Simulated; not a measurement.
# Ni2I: one candidate structure, part 3 of 3

Where does Ni2I go from the start given, cubic Laves (C15) type (Fd-3m, No. 227)?

DFT PBE, scalar-relativistic, plane waves, PAW. Earlier steps stand in the parts before.

**5. A run with other settings**

The input, input.yaml:

```yaml
crystal:
  lattice:
    - [0.0, 3.6593256321, 3.6593256321]
    - [3.6593256321, 0.0, 3.6593256321]
    - [3.6593256321, 3.6593256321, 0.0]
  atoms:
    - { symbol: Ni, position: [0.125, 0.125, 0.125], spin: 0.55 }
    - { symbol: Ni, position: [0.625, 0.125, 0.125], spin: 0.55 }
    - { symbol: Ni, position: [0.125, 0.125, 0.625], spin: 0.55 }
    - { symbol: Ni, position: [0.125, 0.625, 0.125], spin: 0.55 }
    - { symbol: I, position: [0.5, 0.5, 0.5] }
    - { symbol: I, position: [0.75, 0.75, 0.75] }
basis:
  ecutwfc: 420
kpoints:
  mp_grid: { grid: [10, 10, 10] }
hamiltonian:
  xc: pbe
scf:
  occupations: { method: gaussian, width: 0.1 }
  mixing: { algorithm: anderson, beta: 1.0, ndim: 1, preconditioner: none }
  max_iter: 75
output:
  forces: true
  eigenvalues: true
  stress: true
magnetization:
  spin_polarized: true
```

Launch:

```sh
$ dft run input.yaml --threads 1 --pin off --max-ram 2560MiB --backend cpu --events-out ev --progress --plain --runs-dir out
```

The log of the run:

```text
Warning: RAYON_NUM_THREADS=1 ignored (pool sized by the plan → 1); use --threads N
Engine: dft, aarch64-unknown-linux-gnu
Pseudopotentials: kind: paw
Pseudopotential: Ni, paw, valence charge 18, recommended cutoff 420 eV (normal), Ni.paw
Pseudopotential: I, paw, valence charge 17, recommended cutoff 420 eV (normal), I.paw
Functional definition: PBE
  parameter kappa = 0.804
  parameter beta = 0.06672455060314922
  exchange = pbe_x(kappa = kappa, mu = beta*pi^2/3)
  correlation = pbe_c(beta = beta)
Crystal: 6 atoms, lattice volume = 98.002 Å³
Basis set: ecut = 420 eV, 1917 PW (Γ), exchange–correlation on 72×72×72 points (8 copies of the dense FFT grid, shifted against one another)
Bands: 65, of which v1, the nominal top of the filled ones, is band 53 counted from 1 (52 counted from 0)
Symmetry: 48 space group operations
Space group: Fd-3m (ITA 227), of the structure as read, at distance tolerance 4.6e-5 Å
Magnetic group: BNS 227.128 (UNI 1630), of the structure as read, at distance tolerance 4.6e-5 Å
k-points: 47 of 1000
Non-local potential: Ni, projectors of the file, l = 0: 3, l = 1: 2, l = 2: 3, l = 3: 1
Non-local potential: I, projectors of the file, l = 0: 2, l = 1: 2, l = 2: 2, l = 3: 2
PAW form: soft (Blöchl's): semilocal exchange-correlation on the pseudo side does not see the compensation charge
PAW one-centre angular grid: Ni, 590 points (default); XC on 64 Gauss nodes
PAW one-centre angular grid: I, 590 points (default); XC on 64 Gauss nodes
Initial density: superposition of atomic densities (chi_scale 0.1, normalization cell, long waves kept (reshape's long-wave potential 0.00 eV rms))
Starting moments: Σ|m| = 2.2 μB on 4 of 6 sites
Initial wavefunctions: pseudopotential atomic-orbital guess
Functional: x = pbe(κ = 0.804, μ = 0.2195149727645171), c = pbe(β = 0.06672455060314922)
SCF iter   1: F=—  HF=-38370.773976 eV  |F-HF|=—  |Δ(HF+E_count)|=         —  Δρ=6.11e-2 (↑6.11e-2 ↓4.81e-2)  dr2=2.28e1  dr2_m=1.47e-1  M=2.207 μB ∫|m|=2.426 μB  β_m=1.00  ethr=3.10e-3  ⟨swp⟩=5.7  Hψ=20142  notcnv=0  defer=30
Mixer restart at iter 1: flushing history
SCF iter   2: F=—  HF=-38407.253453 eV  |F-HF|=—  |Δ(HF+E_count)|=    3.65e1  Δρ=1.84e-1 (↑1.19e-1 ↓1.84e-1)  dr2=1.16e2  dr2_m=1.24e0  M=3.889 μB ∫|m|=4.071 μB  β_m=1.00  ethr=3.10e-3  ⟨swp⟩=6.3  Hψ=19327  notcnv=0  defer=290
SCF iter   3: F=—  HF=-38585.125601 eV  |F-HF|=—  |Δ(HF+E_count)|=    1.78e2  Δρ=5.55e-1 (↑3.71e-1 ↓5.55e-1)  dr2=8.24e2  dr2_m=8.41e0  M=0.155 μB ∫|m|=0.211 μB  β_m=1.00  ethr=3.10e-3  ⟨swp⟩=7.3  Hψ=27625  notcnv=0  defer=410
SCF iter   4: F=—  HF=-37076.996039 eV  |F-HF|=—  |Δ(HF+E_count)|=    1.51e3  Δρ=1.75e0 (↑1.75e0 ↓1.74e0)  dr2=1.49e4  dr2_m=4.01e-3  M=0.140 μB ∫|m|=0.179 μB  β_m=1.00  ethr=3.10e-3  ⟨swp⟩=16.9  Hψ=97517  notcnv=0  defer=482
SCF iter   5: F=—  HF=-57240.673403 eV  |F-HF|=—  |Δ(HF+E_count)|=    2.02e4  Δρ=2.47e0 (↑2.47e0 ↓2.47e0)  dr2=3.32e4  dr2_m=2.25e-3  M=0.156 μB ∫|m|=0.171 μB  β_m=1.00  ethr=3.10e-3  ⟨swp⟩=29.0  Hψ=181452  notcnv=1  defer=786
SCF iter   6: F=—  HF=-62587.822207 eV  |F-HF|=—  |Δ(HF+E_count)|=    5.35e3  Δρ=3.48e0 (↑3.48e0 ↓3.48e0)  dr2=6.65e4  dr2_m=2.99e-2  M=-0.440 μB ∫|m|=0.538 μB  β_m=1.00  ethr=3.10e-3  ⟨swp⟩=39.0  Hψ=227162  notcnv=3  defer=1090
SCF iter   7: F=—  HF=-90347.009743 eV  |F-HF|=—  |Δ(HF+E_count)|=    2.78e4  Δρ=3.55e0 (↑3.55e0 ↓3.55e0)  dr2=6.78e4  dr2_m=5.07e-2  M=-0.006 μB ∫|m|=0.341 μB  β_m=1.00  ethr=3.10e-3  ⟨swp⟩=46.0  Hψ=374043  notcnv=168  defer=963
SCF iter   8: F=—  HF=-63637.775829 eV  |F-HF|=—  |Δ(HF+E_count)|=    2.67e4  Δρ=3.55e0 (↑3.54e0 ↓3.55e0)  dr2=6.77e4  dr2_m=1.15e-1  M=-0.663 μB ∫|m|=1.122 μB  β_m=1.00  ethr=3.10e-3  ⟨swp⟩=40.0  Hψ=237571  notcnv=2  defer=1102
```

Run time: 5.4 min. Hardware: 1 thread of Arm Neoverse V1, shared host.

**6. Why it ended so**

The clock ran out.

The suspect setting: scf.mixing.algorithm is anderson; scf.mixing.beta is 1.0; scf.mixing.ndim is 1; scf.mixing.preconditioner is none. A step this bold, with no preconditioner or history to damp it, feeds long-wavelength swings of charge (sloshing). Several mixing settings were changed at once, so this run can't tell how much each is to blame.

Remedy: delete scf.mixing.algorithm, scf.mixing.beta, scf.mixing.ndim and scf.mixing.preconditioner (the default then holds).

**7. Results**

What follows sums up all 3 parts. Changes of volume or cell count from the first structure of part 1.

Formation energies count from the elements, computed with the same settings in runs not shown here.

| quantity | value |
| --- | --- |
| cell (conventional) | a = 7.319 Å, b = 7.319 Å, c = 7.319 Å, α = 90.00°, β = 90.00°, γ = 90.00° |
| space group | Fd-3m (No. 227) |
| volume | 16.33 Å³/atom |
| gap on the mesh | none (metal) |
| formation energy from the elements | +0.779 eV/atom |
| largest moment | 0.56 μB |

What this shows: The space group stayed Fd-3m, and from the first guess the volume went from 20.83 to 16.33 Å³/atom. The formation energy of +0.78 eV/atom is positive, so the elements lie lower than this structure; another structure of the compound can lie lower. The runs treat I without spin-orbit coupling.
